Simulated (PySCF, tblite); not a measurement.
# C11H10S: changes of charge, part 2 of 3

tblite 0.8.0 and PySCF 2.14.0. Atoms count from 0. Earlier steps stand in the parts before.

## 8. Vibrational analysis with GFN2-xTB

What the job is given:

```
{"job": {"kind": "ir", "xc": "GFN2-xTB", "basis": "xTB"}, "charge": 1, "multiplicity": 2}
C      3.724044    -1.001827    -0.939786
S      3.310174    -0.182277     0.614175
C      1.595113     0.073675     0.574592
C      1.038747     0.700216     1.715907
C     -0.299399     0.940818     1.783584
C     -1.165526     0.574416     0.717309
C     -2.543126     0.809108     0.756555
C     -3.352759     0.437406    -0.303928
C     -2.808993    -0.179480    -1.437087
C     -1.462585    -0.424785    -1.508137
C     -0.605113    -0.055942    -0.435487
C      0.768983    -0.297001    -0.488474
H      3.479479    -0.360481    -1.782064
H      4.797861    -1.167234    -0.911343
H      3.212616    -1.957896    -1.010340
H      1.695387     0.979937     2.524796
H     -0.723136     1.415833     2.655051
H     -2.972465     1.285938     1.624750
H     -4.414670     0.624462    -0.258217
H     -3.455343    -0.460290    -2.253550
H     -1.034330    -0.901916    -2.376920
H      1.173840    -0.773969    -1.367997
```

Output:

```text
mode    cm-1     km/mol
  1      57.4      2.37
  2      84.8      0.01
  3     149.0      2.60
  4     161.6      0.14
  5     188.7      1.07
  6     219.1      0.31
  7     270.7      1.44
  8     345.9      0.03
  9     347.7      0.31
 10     401.1      0.37
 11     413.1      6.38
 12     435.7      3.74
 13     493.0      2.79
 14     571.1      0.39
 15     571.2      1.27
 16     625.5      0.40
 17     711.2      0.76
 18     735.4     37.22
 19     742.8     12.22
 20     790.1      0.67
 21     815.1      0.54
 22     833.9     44.52
 23     842.0      2.30
 24     869.2      2.07
 25     903.1      3.36
 26     906.4      0.11
 27     914.7      1.51
 28     923.6      0.80
 29     928.7      0.46
 30     948.4      4.44
 31    1068.7     15.82
 32    1076.7      1.12
 33    1133.3      1.11
 34    1158.8      1.53
 35    1171.5      0.22
 36    1205.5     18.40
 37    1217.3     40.21
 38    1254.9      6.85
 39    1307.6     14.12
 40    1320.3      9.89
 41    1356.5     53.98
 42    1373.6     35.27
 43    1389.6      5.06
 44    1412.6      0.71
 45    1421.9     18.83
 46    1430.7     20.54
 47    1472.0     34.16
 48    1500.6     84.74
 49    1550.7      3.54
 50    1562.5    107.49
 51    3031.4      9.40
 52    3042.0      0.80
 53    3055.2     18.08
 54    3091.5      1.46
 55    3095.4      0.55
 56    3097.1      2.02
 57    3098.9      0.42
 58    3105.3      1.54
 59    3109.8      0.17
 60    3114.5      1.39
ZPE 445.170  H(298)-E 475.991  G(298)-E 348.925 kJ/mol  S 426.18 J/(mol K)
```

The strongest bands and the atoms that carry them (share of the mass-weighted mode):

```
cm⁻¹  km/mol                                atoms
 735    37.2                     C0 55 %, S1 34 %
 834    44.5         H21 31 %, H15 17 %, C11 12 %
1217    40.2          C5 29 %, H16 21 %, H18 12 %
1356    54.0   C6 22 %, C8 15 %, C7 14 %, C9 12 %
1374    35.3                    C2 23 %, C10 20 %
1472    34.2            C5 19 %, C3 16 %, C2 12 %
1501    84.7  C8 21 %, C7 20 %, C5 16 %, C10 14 %
1562   107.5   C6 23 %, C9 20 %, C8 15 %, C7 12 %
```

## 9. Relaxing the molecule at PBE0-D3(BJ)/def2-SVP

This step treats C11H10S+ (doublet), labelled `CS[C]1C=c2ccccc2=C[CH+]1` (the label fixes atoms and charge, not where charge and spin sit).

Settings changed since step 8:

```diff
@@ -1,2 +1,2 @@
-{"job": {"kind": "ir", "xc": "GFN2-xTB", "basis": "xTB"}, "charge": 1, "multiplicity": 2}
+{"job": {"xc": "PBE0", "basis": "def2-SVP", "d3": "d3bj", "grid": 1, "kind": "geom"}, "charge": 1, "multiplicity": 2}
 C      3.724044    -1.001827    -0.939786
```

Output:

```text
step   0  E = -822.07773347  max force = 0.019745
step   1  E = -822.07995603  max force = 0.003621
step   2  E = -822.07999358  max force = 0.000672
step   3  E = -822.07999510  max force = 0.000052
optimisation converged
```

Wall time 3.9 min (1 thread of Arm Neoverse V1, shared host); peak memory 1.3 GiB.

Along the way:

```
step  energy from step 0 (eV)  largest force component (eV/Å)
   0                   0.0000                          1.0153
   1                  -0.0605                          0.1862
   2                  -0.0615                          0.0346
   3                  -0.0615                          0.0027
```

Close pairs (by a distance rule), those that changed most:

```
  bond  before (Å)  after (Å)  change (Å)
 S1–C2       1.735      1.710      -0.025
C2–C11       1.396      1.416      +0.019
C3–H15       1.079      1.092      +0.014
C4–H16       1.079      1.093      +0.013
C7–H18       1.079      1.092      +0.013
C8–H19       1.079      1.091      +0.013
C9–H20       1.080      1.093      +0.013
C6–H17       1.080      1.092      +0.013
```

The final coordinates are the input of the step that follows.

```
                         at the end point                value
  point group (found at 0.08 Å tolerance)                   Cs
rotational constants (GHz, main isotopes)  2.088, 0.493, 0.400
                                     ⟨S²⟩                0.772
```

## 10. Single point (C11H10S): wB97X-D3(BJ)/ma-def2-SVP

Geometry: PBE0-D3(BJ)/def2-SVP, that of another charge or spin state.

What the job is given:

```
{"job": {"kind": "sp", "xc": "wB97X", "basis": "ma-def2-SVP", "d3": "d3bj", "grid": 2}, "charge": 0, "multiplicity": 1}
C      3.712687    -0.996565    -0.945898
S      3.301709    -0.187087     0.602481
C      1.611581     0.068458     0.576084
C      1.058385     0.701498     1.729034
C     -0.283934     0.942051     1.790726
C     -1.160538     0.574391     0.719925
C     -2.536880     0.813507     0.767725
C     -3.358712     0.440315    -0.298866
C     -2.824759    -0.181717    -1.440451
C     -1.469632    -0.430933    -1.515840
C     -0.607092    -0.060759    -0.441598
C      0.768522    -0.305165    -0.498037
H      3.479405    -0.350831    -1.803939
H      4.798689    -1.155984    -0.903031
H      3.210687    -1.970658    -1.027883
H      1.714580     0.987513     2.554044
H     -0.708898     1.425814     2.673384
H     -2.970246     1.296077     1.646747
H     -4.432041     0.635741    -0.242892
H     -3.482782    -0.465794    -2.263615
H     -1.042712    -0.914112    -2.397964
H      1.180498    -0.788889    -1.385030
```

Output:

```text
coarse grid: 19776 points
cycle   1  E = -823.0659956730  dE =  2.744e+00  |g| = 3.340e-01  |ddm| = 1.638e+01
cycle   2  E = -823.1034786098  dE = -3.748e-02  |g| = 1.762e-01  |ddm| = 8.799e+00
cycle   3  E = -823.1103107760  dE = -6.832e-03  |g| = 7.643e-02  |ddm| = 1.808e+00
cycle   4  E = -823.1119688536  dE = -1.658e-03  |g| = 2.145e-02  |ddm| = 8.126e-01
cycle   5  E = -823.1121038029  dE = -1.349e-04  |g| = 5.340e-03  |ddm| = 2.807e-01
cycle   6  E = -823.1121167802  dE = -1.298e-05  |g| = 1.715e-03  |ddm| = 7.799e-02
cycle   7  E = -823.1121191510  dE = -2.371e-06  |g| = 7.827e-04  |ddm| = 2.552e-02
final grid: 188760 points
cycle   8  E = -823.2005122941  dE = -2.443e-05  |g| = 2.898e-03  |ddm| = 2.443e-01
cycle   9  E = -823.2005135640  dE = -1.270e-06  |g| = 2.156e-03  |ddm| = 3.969e-02
cycle  10  E = -823.2005147544  dE = -1.190e-06  |g| = 3.180e-04  |ddm| = 1.334e-02
cycle  11  E = -823.2005147832  dE = -2.879e-08  |g| = 2.039e-04  |ddm| = 3.322e-03
cycle  12  E = -823.2005147967  dE = -1.349e-08  |g| = 3.459e-05  |ddm| = 1.615e-03
cycle  13  E = -823.2005147977  dE = -1.054e-09  |g| = 1.834e-05  |ddm| = 4.239e-04
converged SCF energy = -823.2005147977
```

Run time: 40 s. Hardware: 1 thread of Arm Neoverse V1, shared host; peak memory 1.4 GiB.

## 11. Single point (C₁₁H₁₀S+ (doublet), CS[C]1C=c2ccccc2=C[CH+]1): wB97X-D3(BJ)/ma-def2-SVP

Geometry: PBE0-D3(BJ)/def2-SVP.

Settings changed since step 10:

```diff
@@ -1,2 +1,2 @@
-{"job": {"kind": "sp", "xc": "wB97X", "basis": "ma-def2-SVP", "d3": "d3bj", "grid": 2}, "charge": 0, "multiplicity": 1}
+{"job": {"kind": "sp", "xc": "wB97X", "basis": "ma-def2-SVP", "d3": "d3bj", "grid": 2}, "charge": 1, "multiplicity": 2}
 C      3.712687    -0.996565    -0.945898
```

Output:

```text
final grid: 188760 points
cycle   1  E = -822.9127529628  dE = -1.665e-02  |g| = 1.271e-01  |ddm| = 2.290e+00
cycle   2  E = -822.9152038812  dE = -2.451e-03  |g| = 1.171e-01  |ddm| = 2.224e+00
cycle   3  E = -822.9228273430  dE = -7.623e-03  |g| = 1.895e-02  |ddm| = 8.115e-01
cycle   4  E = -822.9231744440  dE = -3.471e-04  |g| = 7.879e-03  |ddm| = 1.179e-01
cycle   5  E = -822.9234134503  dE = -2.390e-04  |g| = 4.843e-03  |ddm| = 1.231e-01
cycle   6  E = -822.9234872651  dE = -7.381e-05  |g| = 2.785e-03  |ddm| = 4.710e-02
cycle   7  E = -822.9235332308  dE = -4.597e-05  |g| = 1.685e-03  |ddm| = 3.885e-02
cycle   8  E = -822.9235481149  dE = -1.488e-05  |g| = 1.115e-03  |ddm| = 1.421e-02
cycle   9  E = -822.9235551139  dE = -6.999e-06  |g| = 5.880e-04  |ddm| = 1.105e-02
cycle  10  E = -822.9235573317  dE = -2.218e-06  |g| = 4.057e-04  |ddm| = 6.244e-03
cycle  11  E = -822.9235584530  dE = -1.121e-06  |g| = 2.516e-04  |ddm| = 4.737e-03
cycle  12  E = -822.9235589997  dE = -5.467e-07  |g| = 1.441e-04  |ddm| = 4.159e-03
cycle  13  E = -822.9235592369  dE = -2.372e-07  |g| = 1.035e-04  |ddm| = 2.956e-03
cycle  14  E = -822.9235593445  dE = -1.077e-07  |g| = 7.118e-05  |ddm| = 1.825e-03
cycle  15  E = -822.9235593961  dE = -5.155e-08  |g| = 4.685e-05  |ddm| = 1.250e-03
cycle  16  E = -822.9235594203  dE = -2.425e-08  |g| = 2.718e-05  |ddm| = 1.175e-03
cycle  17  E = -822.9235594252  dE = -4.900e-09  |g| = 1.870e-05  |ddm| = 4.566e-04
converged SCF energy = -822.9235594252
```

Wall time 1.7 min (1 thread of Arm Neoverse V1, shared host); peak memory 1.7 GiB.

## 12. Single point (C11H10S): wB97X-D3(BJ)/ma-def2-SVP in N,N-dimethylformamide

Geometry: PBE0-D3(BJ)/def2-SVP.

What the job is given:

```
{"job": {"kind": "sp", "xc": "wB97X", "basis": "ma-def2-SVP", "d3": "d3bj", "grid": 2, "solvent": "N,N-dimethylformamide"}, "charge": 0, "multiplicity": 1}
C      3.711054    -0.997657    -0.925912
S      3.357602    -0.178706     0.633640
C      1.617078     0.066302     0.568802
C      1.046827     0.695092     1.712689
C     -0.300021     0.937154     1.777299
C     -1.165851     0.571608     0.712167
C     -2.561592     0.808826     0.751502
C     -3.369173     0.441115    -0.301006
C     -2.808741    -0.181424    -1.439041
C     -1.455866    -0.425024    -1.505186
C     -0.597684    -0.057861    -0.436716
C      0.800263    -0.299281    -0.482033
H      3.457066    -0.360193    -1.785661
H      4.794021    -1.181286    -0.930112
H      3.187629    -1.961931    -1.004937
H      1.698090     0.982507     2.542175
H     -0.725105     1.419790     2.661188
H     -2.988095     1.290896     1.635180
H     -4.444428     0.629170    -0.259841
H     -3.455871    -0.470382    -2.270641
H     -1.023757    -0.906936    -2.386207
H      1.206175    -0.781837    -1.372261
```

Output:

```text
final grid: 188760 points
cycle   1  E = -823.2144780607  dE = -1.115e-03  |g| = 1.971e-02  |ddm| = 1.763e+00
cycle   2  E = -823.2146046906  dE = -1.266e-04  |g| = 1.203e-02  |ddm| = 6.885e-01
cycle   3  E = -823.2146469686  dE = -4.228e-05  |g| = 3.188e-03  |ddm| = 8.617e-02
cycle   4  E = -823.2146529837  dE = -6.015e-06  |g| = 1.268e-03  |ddm| = 9.802e-02
cycle   5  E = -823.2146537702  dE = -7.864e-07  |g| = 2.893e-04  |ddm| = 2.974e-02
cycle   6  E = -823.2146538161  dE = -4.597e-08  |g| = 1.184e-04  |ddm| = 3.282e-03
cycle   7  E = -823.2146538290  dE = -1.286e-08  |g| = 4.547e-05  |ddm| = 2.771e-03
cycle   8  E = -823.2146538310  dE = -2.024e-09  |g| = 2.060e-05  |ddm| = 6.924e-04
converged SCF energy = -823.2146538310
```

It took 34 s on 1 thread of Arm Neoverse V1, shared host; peak memory 1.7 GiB.

## 13. Single point (C₁₁H₁₀S+ (doublet), CS[C]1C=c2ccccc2=C[CH+]1): wB97X-D3(BJ)/ma-def2-SVP in N,N-dimethylformamide

Geometry: PBE0-D3(BJ)/def2-SVP.

What the job is given:

```
{"job": {"kind": "sp", "xc": "wB97X", "basis": "ma-def2-SVP", "d3": "d3bj", "grid": 2, "solvent": "N,N-dimethylformamide"}, "charge": 1, "multiplicity": 2}
C      3.712687    -0.996565    -0.945898
S      3.301709    -0.187087     0.602481
C      1.611581     0.068458     0.576084
C      1.058385     0.701498     1.729034
C     -0.283934     0.942051     1.790726
C     -1.160538     0.574391     0.719925
C     -2.536880     0.813507     0.767725
C     -3.358712     0.440315    -0.298866
C     -2.824759    -0.181717    -1.440451
C     -1.469632    -0.430933    -1.515840
C     -0.607092    -0.060759    -0.441598
C      0.768522    -0.305165    -0.498037
H      3.479405    -0.350831    -1.803939
H      4.798689    -1.155984    -0.903031
H      3.210687    -1.970658    -1.027883
H      1.714580     0.987513     2.554044
H     -0.708898     1.425814     2.673384
H     -2.970246     1.296077     1.646747
H     -4.432041     0.635741    -0.242892
H     -3.482782    -0.465794    -2.263615
H     -1.042712    -0.914112    -2.397964
H      1.180498    -0.788889    -1.385030
```

Output:

```text
final grid: 188760 points
cycle   1  E = -822.9971686303  dE = -9.292e-04  |g| = 1.479e-02  |ddm| = 1.336e+00
cycle   2  E = -822.9972979421  dE = -1.293e-04  |g| = 1.028e-02  |ddm| = 4.506e-01
cycle   3  E = -822.9973765487  dE = -7.861e-05  |g| = 3.236e-03  |ddm| = 8.259e-02
cycle   4  E = -822.9974060453  dE = -2.950e-05  |g| = 1.964e-03  |ddm| = 5.937e-02
cycle   5  E = -822.9974193870  dE = -1.334e-05  |g| = 1.357e-03  |ddm| = 2.464e-02
cycle   6  E = -822.9974366173  dE = -1.723e-05  |g| = 1.047e-03  |ddm| = 3.371e-02
cycle   7  E = -822.9974505625  dE = -1.395e-05  |g| = 6.791e-04  |ddm| = 4.175e-02
cycle   8  E = -822.9974545573  dE = -3.995e-06  |g| = 4.410e-04  |ddm| = 2.180e-02
cycle   9  E = -822.9974570375  dE = -2.480e-06  |g| = 2.984e-04  |ddm| = 1.868e-02
cycle  10  E = -822.9974580042  dE = -9.667e-07  |g| = 2.062e-04  |ddm| = 9.783e-03
cycle  11  E = -822.9974584385  dE = -4.343e-07  |g| = 1.323e-04  |ddm| = 6.140e-03
cycle  12  E = -822.9974586761  dE = -2.375e-07  |g| = 7.233e-05  |ddm| = 4.580e-03
cycle  13  E = -822.9974587252  dE = -4.918e-08  |g| = 4.369e-05  |ddm| = 1.774e-03
cycle  14  E = -822.9974587383  dE = -1.310e-08  |g| = 2.643e-05  |ddm| = 1.400e-03
cycle  15  E = -822.9974587419  dE = -3.505e-09  |g| = 1.609e-05  |ddm| = 2.805e-04
converged SCF energy = -822.9974587419
```

Run time: 87 s. Hardware: 1 thread of Arm Neoverse V1, shared host; peak memory 1.7 GiB.

## 14. Changes of charge: wB97X-D3(BJ)/ma-def2-SVP

This step combines the energies above: geometries from PBE0-D3(BJ)/def2-SVP, zero-point and thermal terms from GFN2-xTB.

What the job is given:

```
{"job": {"kind": "rx", "dirs": [1], "geom": {"xc": "PBE0", "basis": "def2-SVP", "d3": "d3bj", "grid": 1}, "level": {"xc": "wB97X", "basis": "ma-def2-SVP", "d3": "d3bj", "solvents": ["N,N-dimethylformamide"]}}, "charge": 0, "multiplicity": 1}
C      3.711054    -0.997657    -0.925912
S      3.357602    -0.178706     0.633640
C      1.617078     0.066302     0.568802
C      1.046827     0.695092     1.712689
C     -0.300021     0.937154     1.777299
C     -1.165851     0.571608     0.712167
C     -2.561592     0.808826     0.751502
C     -3.369173     0.441115    -0.301006
C     -2.808741    -0.181424    -1.439041
C     -1.455866    -0.425024    -1.505186
C     -0.597684    -0.057861    -0.436716
C      0.800263    -0.299281    -0.482033
H      3.457066    -0.360193    -1.785661
H      4.794021    -1.181286    -0.930112
H      3.187629    -1.961931    -1.004937
H      1.698090     0.982507     2.542175
H     -0.725105     1.419790     2.661188
H     -2.988095     1.290896     1.635180
H     -4.444428     0.629170    -0.259841
H     -3.455871    -0.470382    -2.270641
H     -1.023757    -0.906936    -2.386207
H      1.206175    -0.781837    -1.372261
```

Output (the driver's rows laid out field by field):

```text
ionisation and electron attachment, wB97X-D3(BJ)/ma-def2-SVP // PBE0-D3(BJ)/def2-SVP

row 1
  change                  oxidation
  charge                  1
  multiplicity            2
  vertical_ev             7.7928
  vertical_s2             0.792
  formula                 C11H10S
  smiles                  CS[C]1C=c2ccccc2=C[CH+]1
  kept                    yes
  pieces                  1
  point_group             Cs
  adiabatic_electronic_ev 7.6645
  adiabatic_ev            7.6317
  free_energy_ev          7.6109
  s2                      0.798
  bonds_moved             1 2 1.759 1.71; 2 11 1.38 1.416; 10 11 1.419 1.398; 6 7 1.377 1.397
  spin_on                 1 S 0.352; 11 C 0.262; 7 C 0.207; 9 C 0.206
  charge_moved            1 S 0.294; 11 C 0.101; 7 C 0.085
  vertical_back_ev        7.5363
  relaxation_parent_ev    0.1281
  relaxation_ion_ev       0.1283
  reorganisation_ev       0.2564
  solution                solvent N,N-dimethylformamide, absolute_potential_v 5.8566, solvation_parent_kj -24.76, solvation_ion_kj -194.02
```

Wall time 13 min (1 thread of Arm Neoverse V1, shared host); peak memory 1.7 GiB.

Energy taken up on oxidation, or given off on reduction (eV; adiabatic with zero-point energy):

```
                    change                   product  vertical  adiabatic  free energy  reorganisation  ⟨S²⟩
oxidation (multiplicity 2)  CS[C]1C=c2ccccc2=C[CH+]1      7.79       7.63         7.61            0.26  0.80
```

On oxidation to multiplicity 2 charge changes most on S1 (+0.29 e), C11 (+0.10 e), C7 (+0.09 e); the spin sits on S1 (0.35), C11 (0.26), C7 (0.21); the bond S1–C2 goes from 1.759 to 1.710 Å; the absolute potential is 5.86 V in N,N-dimethylformamide.

## 15. Single point (C11H10S): wB97X-D3(BJ)/6-31G*

Geometry: PBE0-D3(BJ)/def2-SVP.

Settings changed since step 14:

```diff
@@ -1,2 +1,2 @@
-{"job": {"kind": "rx", "dirs": [1], "geom": {"xc": "PBE0", "basis": "def2-SVP", "d3": "d3bj", "grid": 1}, "level": {"xc": "wB97X", "basis": "ma-def2-SVP", "d3": "d3bj", "solvents": ["N,N-dimethylformamide"]}}, "charge": 0, "multiplicity": 1}
+{"job": {"kind": "sp", "xc": "wB97X", "basis": "6-31G*", "d3": "d3bj", "grid": 1}, "charge": 0, "multiplicity": 1}
 C      3.711054    -0.997657    -0.925912
```

Output:

```text
final grid: 88016 points
cycle   1  E = -823.5505097204  dE =  2.830e+00  |g| = 3.386e-01  |ddm| = 4.906e+00
cycle   2  E = -823.5884280806  dE = -3.792e-02  |g| = 1.716e-01  |ddm| = 8.529e-01
cycle   3  E = -823.5949847681  dE = -6.557e-03  |g| = 7.209e-02  |ddm| = 2.798e-01
cycle   4  E = -823.5964569532  dE = -1.472e-03  |g| = 2.155e-02  |ddm| = 1.161e-01
cycle   5  E = -823.5965934616  dE = -1.365e-04  |g| = 5.155e-03  |ddm| = 3.143e-02
cycle   6  E = -823.5966052383  dE = -1.178e-05  |g| = 1.870e-03  |ddm| = 9.567e-03
cycle   7  E = -823.5966077717  dE = -2.533e-06  |g| = 7.550e-04  |ddm| = 4.540e-03
cycle   8  E = -823.5966082078  dE = -4.361e-07  |g| = 3.372e-04  |ddm| = 1.897e-03
cycle   9  E = -823.5966082862  dE = -7.843e-08  |g| = 9.900e-05  |ddm| = 7.883e-04
cycle  10  E = -823.5966082932  dE = -6.999e-09  |g| = 3.870e-05  |ddm| = 2.240e-04
converged SCF energy = -823.5966082932
```

It took 15 s on 1 thread of Arm Neoverse V1, shared host; peak memory 1.2 GiB.

## 16. Single point (C₁₁H₁₀S+ (doublet)): wB97X-D3(BJ)/6-31G*

Geometry: PBE0-D3(BJ)/def2-SVP, that of another charge or spin state.

Settings changed since step 15:

```diff
@@ -1,2 +1,2 @@
-{"job": {"kind": "sp", "xc": "wB97X", "basis": "6-31G*", "d3": "d3bj", "grid": 1}, "charge": 0, "multiplicity": 1}
+{"job": {"kind": "sp", "xc": "wB97X", "basis": "6-31G*", "d3": "d3bj", "grid": 1}, "charge": 1, "multiplicity": 2}
 C      3.711054    -0.997657    -0.925912
```

Output:

```text
final grid: 88016 points
cycle   1  E = -823.3084622692  dE = -1.586e-02  |g| = 1.215e-01  |ddm| = 4.406e-01
cycle   2  E = -823.3106276919  dE = -2.165e-03  |g| = 1.139e-01  |ddm| = 2.688e-01
cycle   3  E = -823.3177969836  dE = -7.169e-03  |g| = 1.778e-02  |ddm| = 1.331e-01
cycle   4  E = -823.3181162193  dE = -3.192e-04  |g| = 7.576e-03  |ddm| = 2.439e-02
cycle   5  E = -823.3183265315  dE = -2.103e-04  |g| = 4.637e-03  |ddm| = 2.625e-02
cycle   6  E = -823.3183910854  dE = -6.455e-05  |g| = 2.484e-03  |ddm| = 1.361e-02
cycle   7  E = -823.3184259943  dE = -3.491e-05  |g| = 1.585e-03  |ddm| = 1.216e-02
cycle   8  E = -823.3184383794  dE = -1.239e-05  |g| = 1.052e-03  |ddm| = 7.005e-03
cycle   9  E = -823.3184454159  dE = -7.036e-06  |g| = 6.215e-04  |ddm| = 6.068e-03
cycle  10  E = -823.3184481385  dE = -2.723e-06  |g| = 4.642e-04  |ddm| = 3.409e-03
cycle  11  E = -823.3184501779  dE = -2.039e-06  |g| = 3.284e-04  |ddm| = 3.460e-03
cycle  12  E = -823.3184514371  dE = -1.259e-06  |g| = 2.167e-04  |ddm| = 2.939e-03
cycle  13  E = -823.3184521612  dE = -7.241e-07  |g| = 1.721e-04  |ddm| = 2.387e-03
cycle  14  E = -823.3184525934  dE = -4.322e-07  |g| = 1.205e-04  |ddm| = 2.039e-03
cycle  15  E = -823.3184528299  dE = -2.365e-07  |g| = 7.736e-05  |ddm| = 1.802e-03
cycle  16  E = -823.3184529218  dE = -9.191e-08  |g| = 4.541e-05  |ddm| = 1.374e-03
cycle  17  E = -823.3184529361  dE = -1.429e-08  |g| = 3.020e-05  |ddm| = 3.932e-04
cycle  18  E = -823.3184529416  dE = -5.531e-09  |g| = 1.682e-05  |ddm| = 3.488e-04
converged SCF energy = -823.3184529416
```

Run time: 40 s. Hardware: 1 thread of Arm Neoverse V1, shared host; peak memory 1.2 GiB.

(Continued in part 3 of 3.)
